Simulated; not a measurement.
# C2H8B2: the cost of one run

Program: an electronic-structure code through its Python package. Level of theory: r2SCAN/def2-SVPD. These are calculated values, not measurements.

### 1 The system

Bond lengths: B1–C2 1.549 Å, C2–C3 1.499 Å, C3–B4 1.592 Å, B1–H5 1.231 Å, B1–H6 1.201 Å, C2–H7 1.103 Å, C2–H8 1.069 Å, C3–H9 1.174 Å, C3–H10 1.119 Å, B4–H11 1.174 Å, B4–H12 1.196 Å. Angles (14 of 18 angles, heavy atoms first): B1–C2–C3 109.2°, C2–C3–B4 114.8°, B1–C2–H7 109.0°, B1–C2–H8 109.2°, C3–C2–H7 108.7°, C3–C2–H8 109.3°, C2–B1–H5 120.2°, C2–B1–H6 123.6°, C2–C3–H9 111.4°, C2–C3–H10 112.4°, B4–C3–H9 107.1°, B4–C3–H10 105.0°, C3–B4–H11 119.6°, C3–B4–H12 120.3°.

The script holds or builds the structure itself.

### 2 The script

Contents of c2h8b2_ip.py:

```python
import dft as az

BASIS_SET = "def2-SVPD"
XC = "r2scan"


def energy(molecule, charge=0, unpaired=0):
    calc = molecule.calculation().basis(gaussian=BASIS_SET).functional(XC)
    if charge:
        calc = calc.charge(charge)
    if unpaired:
        calc = calc.spin("collinear", total=unpaired)
    return calc.run(threads=1, backend="cpu").report["free_energy_ev"]

geometry = (
    az.Crystal.molecule()
    .atom("B", (-0.6875, 1.7858, -0.2861))
    .atom("C", (-0.6753, 0.2364, -0.2951))
    .atom("C", (0.6235, -0.2501, 0.2735))
    .atom("B", (0.7948, -1.8324, 0.2874))
    .atom("H", (-0.8606, 2.4101, -1.3332))
    .atom("H", (-0.6654, 2.445, 0.7171))
    .atom("H", (-0.7603, -0.1173, -1.3362))
    .atom("H", (-1.4821, -0.1252, 0.3065))
    .atom("H", (0.7758, 0.1241, 1.3754))
    .atom("H", (1.5077, 0.1313, -0.2966))
    .atom("H", (0.6399, -2.4412, -0.7042))
    .atom("H", (0.8666, -2.4217, 1.3255))
)

parent = energy(geometry, 0, 0)
cation = energy(geometry, 1, 1)
print(f"E(N)   = {parent:.5f} eV")
print(f"E(N-1) = {cation:.5f} eV  (1 unpaired)")
print(f"vertical ionisation energy {cation - parent:.3f} eV")
anion = energy(geometry, -1, 1)
print(f"E(N+1) = {anion:.5f} eV  (1 unpaired)")
print(f"vertical electron affinity {parent - anion:.3f} eV" + ("" if anion < parent else " (unbound in this basis)"))
print(f"fundamental gap IP - EA = {cation + anion - 2 * parent:.3f} eV")
```

### 3 Launch

Run with:

```bash
$ python c2h8b2_ip.py
```

**Question.** How long does this script take on 1 thread of Arm Neoverse N1, shared host, and how much memory does it need?

About 1.8 min, with a peak of 0.41 GiB.
